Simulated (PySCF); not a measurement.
# CH9NSi3: core binding energies at several levels of theory, part 2 of 4

PySCF 2.14.0. Atoms count from 0.

### Step 5. X-ray photoelectron lines: PBE0, X2C

Job settings and geometry (Å):

```
{"job": {"kind": "xps", "xc": "PBE0"}, "charge": 0, "multiplicity": 1}
Si     2.282048     0.661900     0.772005
Si     0.529481    -0.419569    -0.333778
C     -0.760604    -1.212485     0.874831
N     -1.859653    -0.292671     0.602836
Si    -1.427922     0.806613    -0.678945
H      3.222351    -0.320896     1.397985
H      3.061927     1.521342    -0.171989
H      1.710960     1.525211     1.852144
H      1.035462    -1.336760    -1.402495
H     -0.979201    -2.264791     0.609041
H     -0.429877    -1.201949     1.930698
H     -2.727324    -0.404460     1.115581
H     -2.185064     0.661764    -1.967172
H     -1.477415     2.264331    -0.327675
```

With the program's defaults for keys left out, this is: delta-SCF UKS PBE0, pcX-2 on the ionised atom, pcseg-1 elsewhere, spin-free X2C.

Standard output:

```text
ground state, core basis on atom 0 (Si), 169 functions
  cycle   1  E = -967.95064558  |g| = 3.22e-01
  cycle   2  E = -967.92227148  |g| = 4.72e-01
  cycle   3  E = -967.97540963  |g| = 3.99e-02
  cycle   4  E = -967.97578017  |g| = 1.20e-02
  cycle   5  E = -967.97581240  |g| = 5.13e-03
  cycle   6  E = -967.97581609  |g| = 4.12e-04
  E(ground) = -967.97580447 Eh
hole in Si 1s of atom 0
  cycle   1  E = -899.12265542  |g| = 4.38e+00
  cycle   2  E = -898.49000186  |g| = 2.27e+00
  cycle   3  E = -899.18604711  |g| = 1.24e+00
  cycle   4  E = -900.17053566  |g| = 2.99e-01
  cycle   5  E = -900.19825104  |g| = 1.74e-01
  cycle   6  E = -900.21355578  |g| = 2.69e-02
  cycle   7  E = -900.21395111  |g| = 8.24e-03
  cycle   8  E = -900.21398436  |g| = 3.20e-03
  cycle   9  E = -900.21398945  |g| = 8.44e-04
  cycle  10  E = -900.21399066  |g| = 2.20e-04
  E(ion) = -900.21399625 Eh   <S^2> = 0.7520   hole on atom = 1.000   binding energy = 1843.893 eV
hole in Si 2p of atom 0
  cycle   1  E = -963.73219063  |g| = 1.22e+00
  cycle   2  E = -963.72526100  |g| = 9.51e-01
  cycle   3  E = -964.04559886  |g| = 1.93e-01
  cycle   4  E = -964.06711628  |g| = 9.77e-02
  cycle   5  E = -964.07164689  |g| = 3.44e-02
  cycle   6  E = -964.07227336  |g| = 6.55e-03
  cycle   7  E = -964.07229422  |g| = 1.67e-03
  cycle   8  E = -964.07229660  |g| = 7.17e-04
  cycle   9  E = -964.07229698  |g| = 1.79e-04
  E(ion) = -964.07227727 Eh   <S^2> = 0.7535   hole on atom = 1.002   binding energy = 106.220 eV
  2p3/2 = 106.012 eV   2p1/2 = 106.628 eV
ground state, core basis on atom 1 (Si), 169 functions
  cycle   1  E = -967.97694405  |g| = 2.07e-01
  cycle   2  E = -967.97698469  |g| = 1.92e-02
  cycle   3  E = -967.97699152  |g| = 1.40e-02
  cycle   4  E = -967.97702974  |g| = 2.22e-03
  cycle   5  E = -967.97703106  |g| = 4.86e-04
  E(ground) = -967.97699642 Eh
hole in Si 1s of atom 1
  cycle   1  E = -899.12642723  |g| = 4.39e+00
  cycle   2  E = -899.43426589  |g| = 1.97e+00
  cycle   3  E = -899.98493055  |g| = 6.26e-01
  cycle   4  E = -900.19847007  |g| = 2.30e-01
  cycle   5  E = -900.22951992  |g| = 7.70e-02
  cycle   6  E = -900.23227426  |g| = 1.62e-02
  cycle   7  E = -900.23239514  |g| = 2.99e-03
  cycle   8  E = -900.23240022  |g| = 9.50e-04
  cycle   9  E = -900.23240048  |g| = 2.51e-04
  E(ion) = -900.23233928 Eh   <S^2> = 0.7522   hole on atom = 1.000   binding energy = 1843.426 eV
hole in Si 2p of atom 1
  cycle   1  E = -963.73593595  |g| = 1.23e+00
  cycle   2  E = -963.69100045  |g| = 1.02e+00
  cycle   3  E = -964.06661644  |g| = 1.76e-01
  cycle   4  E = -964.08542711  |g| = 7.76e-02
  cycle   5  E = -964.08800616  |g| = 3.84e-02
  cycle   6  E = -964.08875565  |g| = 2.12e-03
  cycle   7  E = -964.08875839  |g| = 1.51e-03
  cycle   8  E = -964.08876024  |g| = 5.04e-04
  cycle   9  E = -964.08876087  |g| = 2.04e-04
  E(ion) = -964.08870153 Eh   <S^2> = 0.7549   hole on atom = 1.002   binding energy = 105.806 eV
  2p3/2 = 105.587 eV   2p1/2 = 106.203 eV
ground state, core basis on atom 2 (C), 158 functions
  cycle   1  E = -967.91385565  |g| = 5.84e-02
  cycle   2  E = -967.91382674  |g| = 1.85e-02
  cycle   3  E = -967.91381523  |g| = 1.97e-02
  cycle   4  E = -967.91391565  |g| = 1.68e-03
  cycle   5  E = -967.91391593  |g| = 3.15e-04
  E(ground) = -967.91406019 Eh
hole in C 1s of atom 2
  cycle   1  E = -956.66902740  |g| = 1.52e+00
  cycle   2  E = -956.10856154  |g| = 1.76e+00
  cycle   3  E = -957.21373329  |g| = 2.72e-01
  cycle   4  E = -957.24313409  |g| = 7.89e-02
  cycle   5  E = -957.24544853  |g| = 3.54e-02
  cycle   6  E = -957.24601158  |g| = 5.31e-03
  cycle   7  E = -957.24603237  |g| = 1.95e-03
  cycle   8  E = -957.24603660  |g| = 8.37e-04
  cycle   9  E = -957.24603702  |g| = 2.26e-04
  E(ion) = -957.24616324 Eh   <S^2> = 0.7652   hole on atom = 1.000   binding energy = 290.288 eV
ground state, core basis on atom 3 (N), 158 functions
  cycle   1  E = -967.92600522  |g| = 7.41e-02
  cycle   2  E = -967.92592069  |g| = 2.99e-02
  cycle   3  E = -967.92590990  |g| = 3.12e-02
  cycle   4  E = -967.92610552  |g| = 2.59e-03
  cycle   5  E = -967.92610815  |g| = 3.16e-04
  E(ground) = -967.92606111 Eh
hole in N 1s of atom 3
  cycle   1  E = -952.37890577  |g| = 1.88e+00
  cycle   2  E = -951.87726118  |g| = 1.99e+00
  cycle   3  E = -953.06002413  |g| = 3.03e-01
  cycle   4  E = -953.09195397  |g| = 6.32e-02
  cycle   5  E = -953.09380642  |g| = 1.86e-02
  cycle   6  E = -953.09400648  |g| = 4.28e-03
  cycle   7  E = -953.09401527  |g| = 1.70e-03
  cycle   8  E = -953.09401778  |g| = 5.39e-04
  cycle   9  E = -953.09401848  |g| = 1.22e-04
  E(ion) = -953.09410039 Eh   <S^2> = 0.7615   hole on atom = 1.000   binding energy = 403.598 eV
ground state, core basis on atom 4 (Si), 169 functions
  cycle   1  E = -967.98142867  |g| = 2.10e-01
  cycle   2  E = -967.98137466  |g| = 4.16e-02
  cycle   3  E = -967.98119388  |g| = 4.74e-02
  cycle   4  E = -967.98166161  |g| = 7.56e-03
  cycle   5  E = -967.98167113  |g| = 7.98e-04
  cycle   6  E = -967.98167120  |g| = 6.55e-05
  E(ground) = -967.98174007 Eh
hole in Si 1s of atom 4
  cycle   1  E = -899.12267838  |g| = 4.39e+00
  cycle   2  E = -899.47875816  |g| = 1.93e+00
  cycle   3  E = -899.99686362  |g| = 6.12e-01
  cycle   4  E = -900.17627158  |g| = 2.68e-01
  cycle   5  E = -900.20937976  |g| = 1.04e-01
  cycle   6  E = -900.21473100  |g| = 1.16e-02
  cycle   7  E = -900.21479906  |g| = 3.46e-03
  cycle   8  E = -900.21480593  |g| = 1.08e-03
  cycle   9  E = -900.21480676  |g| = 2.73e-04
  E(ion) = -900.21484408 Eh   <S^2> = 0.7520   hole on atom = 1.000   binding energy = 1844.031 eV
hole in Si 2p of atom 4
  cycle   1  E = -963.73422845  |g| = 1.23e+00
  cycle   2  E = -963.72755170  |g| = 9.80e-01
  cycle   3  E = -964.05167770  |g| = 2.01e-01
  cycle   4  E = -964.07141878  |g| = 1.00e-01
  cycle   5  E = -964.07550319  |g| = 3.74e-02
  cycle   6  E = -964.07625798  |g| = 3.39e-03
  cycle   7  E = -964.07626499  |g| = 1.44e-03
  cycle   8  E = -964.07626666  |g| = 5.65e-04
  cycle   9  E = -964.07626665  |g| = 1.70e-04
  E(ion) = -964.07633193 Eh   <S^2> = 0.7543   hole on atom = 1.002   binding energy = 106.272 eV
  2p3/2 = 106.029 eV   2p1/2 = 106.646 eV
```

Wall time 72 s (1 thread of Arm Neoverse V1, shared host); peak memory 0.67 GiB.

Binding energies by hole, beside the orbital energy of the ground state; the difference holds orbital relaxation and, for a density functional, its self-interaction error:

```
       hole  stands for                                         environment  ΔSCF (eV; 2p as the shell's mean)  −ε (eV)   ⟨S²⟩
Si1s on Si0         Si0                           silicon bonded to Si, 3 H                            1843.89   1806.5  0.752
Si2p on Si0         Si0                           silicon bonded to Si, 3 H                             106.22     99.5  0.753
Si1s on Si1         Si1  silicon bonded to C, 2 Si, H, in a 4-membered ring                            1843.43   1806.5  0.752
Si2p on Si1         Si1  silicon bonded to C, 2 Si, H, in a 4-membered ring                             105.79     99.4  0.755
  C1s on C2          C2                          sp3 CH2 bonded to N and Si                             290.29    279.0  0.765
  N1s on N3          N3   nitrogen bonded to C, Si, H, in a 4-membered ring                             403.60    391.2  0.761
Si1s on Si4         Si4  silicon bonded to N, Si, 2 H, in a 4-membered ring                            1844.03   1806.7  0.752
Si2p on Si4         Si4  silicon bonded to N, Si, 2 H, in a 4-membered ring                             106.23     99.6  0.754
```

With the spin-orbit splitting: Si0 2p3/2 106.01, 2p1/2 106.63 eV; Si1 2p3/2 105.59, 2p1/2 106.20 eV; Si4 2p3/2 106.03, 2p1/2 106.65 eV. The table gives each 2p level as the mean over the whole 2p shell (two parts 2p3/2, one part 2p1/2), which differs a little from the single hole in the log.

### Step 6. X-ray photoelectron lines: PBE, X2C

Settings changed since step 5:

```diff
@@ -1,2 +1,2 @@
-{"job": {"kind": "xps", "xc": "PBE0"}, "charge": 0, "multiplicity": 1}
+{"job": {"kind": "xps", "xc": "PBE"}, "charge": 0, "multiplicity": 1}
 Si     2.282048     0.661900     0.772005
```

With the program's defaults for keys left out, this is: delta-SCF UKS PBE, pcX-2 on the ionised atom, pcseg-1 elsewhere, spin-free X2C.

Standard output:

```text
ground state, core basis on atom 0 (Si), 169 functions
  cycle   1  E = -967.83299790  |g| = 4.48e-01
  cycle   2  E = -967.64118464  |g| = 9.73e-01
  cycle   3  E = -967.88212506  |g| = 9.57e-02
  cycle   4  E = -967.88455433  |g| = 4.36e-02
  cycle   5  E = -967.88495188  |g| = 1.37e-02
  cycle   6  E = -967.88500446  |g| = 2.59e-03
  cycle   7  E = -967.88500565  |g| = 3.64e-04
  E(ground) = -967.88496991 Eh
hole in Si 1s of atom 0
  cycle   1  E = -899.06452128  |g| = 4.42e+00
  cycle   2  E = -895.95344495  |g| = 3.03e+00
  cycle   3  E = -881.18871584  |g| = 3.76e+00
  cycle   4  E = -899.98946368  |g| = 4.85e-01
  cycle   5  E = -900.08738766  |g| = 3.49e-01
  cycle   6  E = -900.15894160  |g| = 1.03e-01
  cycle   7  E = -900.16397880  |g| = 3.01e-02
  cycle   8  E = -900.16476280  |g| = 1.03e-02
  cycle   9  E = -900.16482032  |g| = 4.56e-03
  cycle  10  E = -900.16483094  |g| = 1.63e-03
  cycle  11  E = -900.16483245  |g| = 3.48e-04
  E(ion) = -900.16482138 Eh   <S^2> = 0.7515   hole on atom = 1.000   binding energy = 1842.759 eV
hole in Si 2p of atom 0
  cycle   1  E = -963.65006812  |g| = 1.23e+00
  cycle   2  E = -961.00711548  |g| = 2.03e+00
  cycle   3  E = -963.44340235  |g| = 9.53e-01
  cycle   4  E = -963.96580893  |g| = 1.85e-01
  cycle   5  E = -963.97568546  |g| = 1.66e-01
  cycle   6  E = -963.99222611  |g| = 4.52e-02
  cycle   7  E = -963.99331229  |g| = 1.29e-02
  cycle   8  E = -963.99341044  |g| = 4.80e-03
  cycle   9  E = -963.99342335  |g| = 1.12e-03
  cycle  10  E = -963.99342540  |g| = 3.33e-04
  E(ion) = -963.99337793 Eh   <S^2> = 0.7521   hole on atom = 1.002   binding energy = 105.896 eV
  2p3/2 = 105.684 eV   2p1/2 = 106.307 eV
ground state, core basis on atom 1 (Si), 169 functions
  cycle   1  E = -967.88560397  |g| = 2.65e-01
  cycle   2  E = -967.88559265  |g| = 3.58e-02
  cycle   3  E = -967.88546824  |g| = 3.50e-02
  cycle   4  E = -967.88577095  |g| = 7.86e-03
  cycle   5  E = -967.88579058  |g| = 2.05e-03
  cycle   6  E = -967.88579107  |g| = 3.67e-04
  E(ground) = -967.88572686 Eh
hole in Si 1s of atom 1
  cycle   1  E = -899.06751139  |g| = 4.42e+00
  cycle   2  E = -897.29890521  |g| = 2.82e+00
  cycle   3  E = -895.42472996  |g| = 2.28e+00
  cycle   4  E = -900.02965789  |g| = 4.64e-01
  cycle   5  E = -900.06387065  |g| = 4.48e-01
  cycle   6  E = -900.17517571  |g| = 1.06e-01
  cycle   7  E = -900.18099295  |g| = 3.51e-02
  cycle   8  E = -900.18175713  |g| = 9.40e-03
  cycle   9  E = -900.18180959  |g| = 1.42e-03
  cycle  10  E = -900.18181154  |g| = 6.54e-04
  cycle  11  E = -900.18181011  |g| = 1.99e-04
  E(ion) = -900.18171893 Eh   <S^2> = 0.7516   hole on atom = 1.000   binding energy = 1842.320 eV
hole in Si 2p of atom 1
  cycle   1  E = -963.65301026  |g| = 1.24e+00
  cycle   2  E = -961.88502140  |g| = 1.87e+00
  cycle   3  E = -963.60789415  |g| = 8.61e-01
  cycle   4  E = -963.98920788  |g| = 1.73e-01
  cycle   5  E = -963.99372624  |g| = 1.62e-01
  cycle   6  E = -964.00808343  |g| = 2.25e-02
  cycle   7  E = -964.00835426  |g| = 1.03e-02
  cycle   8  E = -964.00840742  |g| = 2.34e-03
  cycle   9  E = -964.00841098  |g| = 7.27e-04
  cycle  10  E = -964.00841144  |g| = 2.11e-04
  E(ion) = -964.00832168 Eh   <S^2> = 0.7528   hole on atom = 1.002   binding energy = 105.510 eV
  2p3/2 = 105.285 eV   2p1/2 = 105.908 eV
ground state, core basis on atom 2 (C), 158 functions
  cycle   1  E = -967.82218006  |g| = 7.30e-02
  cycle   2  E = -967.82201425  |g| = 3.08e-02
  cycle   3  E = -967.82184179  |g| = 3.94e-02
  cycle   4  E = -967.82226813  |g| = 4.41e-03
  cycle   5  E = -967.82227691  |g| = 1.01e-03
  cycle   6  E = -967.82227425  |g| = 2.68e-04
  E(ground) = -967.82244267 Eh
hole in C 1s of atom 2
  cycle   1  E = -956.58929874  |g| = 1.53e+00
  cycle   2  E = -954.60872202  |g| = 2.44e+00
  cycle   3  E = -957.03336011  |g| = 5.01e-01
  cycle   4  E = -957.08461174  |g| = 4.27e-01
  cycle   5  E = -957.16276578  |g| = 1.03e-01
  cycle   6  E = -957.16734786  |g| = 1.78e-02
  cycle   7  E = -957.16755424  |g| = 5.31e-03
  cycle   8  E = -957.16757139  |g| = 1.50e-03
  cycle   9  E = -957.16757486  |g| = 4.94e-04
  E(ion) = -957.16772024 Eh   <S^2> = 0.7622   hole on atom = 1.000   binding energy = 289.930 eV
ground state, core basis on atom 3 (N), 158 functions
  cycle   1  E = -967.83407703  |g| = 9.25e-02
  cycle   2  E = -967.83362397  |g| = 5.33e-02
  cycle   3  E = -967.83328807  |g| = 6.67e-02
  cycle   4  E = -967.83421133  |g| = 6.31e-03
  cycle   5  E = -967.83421908  |g| = 8.22e-04
  cycle   6  E = -967.83422014  |g| = 2.15e-04
  E(ground) = -967.83413688 Eh
hole in N 1s of atom 3
  cycle   1  E = -952.29600088  |g| = 1.89e+00
  cycle   2  E = -950.58788758  |g| = 2.61e+00
  cycle   3  E = -952.89288005  |g| = 4.68e-01
  cycle   4  E = -952.95943146  |g| = 2.80e-01
  cycle   5  E = -953.00803550  |g| = 9.54e-02
  cycle   6  E = -953.01227089  |g| = 1.61e-02
  cycle   7  E = -953.01241252  |g| = 5.74e-03
  cycle   8  E = -953.01243805  |g| = 1.09e-03
  cycle   9  E = -953.01243755  |g| = 4.66e-04
  E(ion) = -953.01251304 Eh   <S^2> = 0.7592   hole on atom = 1.000   binding energy = 403.317 eV
ground state, core basis on atom 4 (Si), 169 functions
  cycle   1  E = -967.89023671  |g| = 2.68e-01
  cycle   2  E = -967.88997826  |g| = 5.97e-02
  cycle   3  E = -967.88904052  |g| = 8.23e-02
  cycle   4  E = -967.89046460  |g| = 2.05e-02
  cycle   5  E = -967.89055794  |g| = 3.39e-03
  cycle   6  E = -967.89056038  |g| = 3.51e-04
  E(ground) = -967.89062785 Eh
hole in Si 1s of atom 4
  cycle   1  E = -899.06463969  |g| = 4.42e+00
  cycle   2  E = -896.70572608  |g| = 2.84e+00
  cycle   3  E = -882.98453229  |g| = 3.46e+00
  cycle   4  E = -899.75920631  |g| = 8.59e-01
  cycle   5  E = -899.60789411  |g| = 1.03e+00
  cycle   6  E = -900.14523740  |g| = 1.71e-01
  cycle   7  E = -900.16297930  |g| = 6.54e-02
  cycle   8  E = -900.16595606  |g| = 1.66e-02
  cycle   9  E = -900.16615625  |g| = 3.70e-03
  cycle  10  E = -900.16616486  |g| = 1.53e-03
  cycle  11  E = -900.16616715  |g| = 4.70e-04
  E(ion) = -900.16619666 Eh   <S^2> = 0.7515   hole on atom = 1.000   binding energy = 1842.876 eV
hole in Si 2p of atom 4
  cycle   1  E = -963.65177118  |g| = 1.23e+00
  cycle   2  E = -961.91161548  |g| = 1.85e+00
  cycle   3  E = -963.76753752  |g| = 5.00e-01
  cycle   4  E = -963.98174943  |g| = 1.55e-01
  cycle   5  E = -963.98949400  |g| = 1.19e-01
  cycle   6  E = -963.99633628  |g| = 3.82e-02
  cycle   7  E = -963.99712343  |g| = 5.92e-03
  cycle   8  E = -963.99714604  |g| = 2.43e-03
  cycle   9  E = -963.99715018  |g| = 6.27e-04
  cycle  10  E = -963.99715215  |g| = 1.65e-04
  E(ion) = -963.99721795 Eh   <S^2> = 0.7526   hole on atom = 1.002   binding energy = 105.945 eV
  2p3/2 = 105.692 eV   2p1/2 = 106.317 eV
```

It took 35 s on 1 thread of Arm Neoverse V1, shared host; peak memory 0.61 GiB.

Binding energies by hole, beside the orbital energy of the ground state; the difference holds orbital relaxation and, for a density functional, its self-interaction error:

```
       hole  stands for                                         environment  ΔSCF (eV; 2p as the shell's mean)  −ε (eV)   ⟨S²⟩
Si1s on Si0         Si0                           silicon bonded to Si, 3 H                            1842.76   1783.4  0.752
Si2p on Si0         Si0                           silicon bonded to Si, 3 H                             105.89     94.0  0.752
Si1s on Si1         Si1  silicon bonded to C, 2 Si, H, in a 4-membered ring                            1842.32   1783.3  0.752
Si2p on Si1         Si1  silicon bonded to C, 2 Si, H, in a 4-membered ring                             105.49     93.9  0.753
  C1s on C2          C2                          sp3 CH2 bonded to N and Si                             289.93    269.8  0.762
  N1s on N3          N3   nitrogen bonded to C, Si, H, in a 4-membered ring                             403.32    380.4  0.759
Si1s on Si4         Si4  silicon bonded to N, Si, 2 H, in a 4-membered ring                            1842.88   1783.5  0.752
Si2p on Si4         Si4  silicon bonded to N, Si, 2 H, in a 4-membered ring                             105.90     94.1  0.753
```

With the spin-orbit splitting: Si0 2p3/2 105.68, 2p1/2 106.31 eV; Si1 2p3/2 105.29, 2p1/2 105.91 eV; Si4 2p3/2 105.69, 2p1/2 106.32 eV. The table gives each 2p level as the mean over the whole 2p shell (two parts 2p3/2, one part 2p1/2), which differs a little from the single hole in the log.

(Continued in part 3 of 4.)
